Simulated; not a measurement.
# Sn3SbP: response properties

Method: DFT PBE, scalar-relativistic, plane waves, PAW.

## 1. The structure to begin with

It takes space group Pm-3m (No. 221, cubic). Conventional cell: a = 5.900 Å, b = 5.900 Å, c = 5.900 Å, α = 90.00°, β = 90.00°, γ = 90.00°. Around Sb (site symmetry m-3m) lie 12 Sn at 4.17 Å. Around P (site symmetry m-3m) lie 6 Sn at 2.95 Å. Sn (site symmetry 4/mmm) is surrounded by 2 P at 2.95 Å.

As a file:

```cif
data_structure
_symmetry_space_group_name_H-M 'P 1'
_symmetry_Int_Tables_number 1
_cell_length_a 5.9000
_cell_length_b 5.9000
_cell_length_c 5.9000
_cell_angle_alpha 90.000
_cell_angle_beta 90.000
_cell_angle_gamma 90.000
_cell_volume 205.38
loop_
_atom_site_label
_atom_site_type_symbol
_atom_site_fract_x
_atom_site_fract_y
_atom_site_fract_z
_atom_site_occupancy
Sb1 Sb 0.00000 0.00000 0.00000 1
P1 P 0.50000 0.50000 0.50000 1
Sn1 Sn 0.50000 0.50000 0.00000 1
Sn2 Sn 0.50000 0.00000 0.50000 1
Sn3 Sn 0.00000 0.50000 0.50000 1
```

The cell was made up by rule, so the compound may not exist in this form.

The cell is the ideal cubic antiperovskite prototype; whether it is the stable structure of this composition wasn't checked.

## 2. Seeking zero pressure, try 1

Contents of input.yaml:

```yaml
crystal:
  lattice:
    - [5.9, 0.0, 0.0]
    - [0.0, 5.9, 0.0]
    - [0.0, 0.0, 5.9]
  atoms:
    - { symbol: Sb, position: [0.0, 0.0, 0.0] }
    - { symbol: P, position: [0.5, 0.5, 0.5] }
    - { symbol: Sn, position: [0.5, 0.5, 0.0] }
    - { symbol: Sn, position: [0.5, 0.0, 0.5] }
    - { symbol: Sn, position: [0.0, 0.5, 0.5] }
basis:
  ecutwfc: 420
kpoints:
  mp_grid: { grid: [4, 4, 4] }
hamiltonian:
  xc: pbe
scf:
  occupations: { method: gaussian, width: 0.05 }
output:
  forces: true
  stress: true
  eigenvalues: true
```

The run is started by

```sh
dft run input.yaml --threads 1 --pin off --max-ram 1228MiB --backend cpu --events-out ev --progress --plain --runs-dir out
```

Q: Estimate wall time and peak memory on 1 thread of Arm Neoverse N1, shared host.

About 11 s, with a peak of 0.43 GiB.
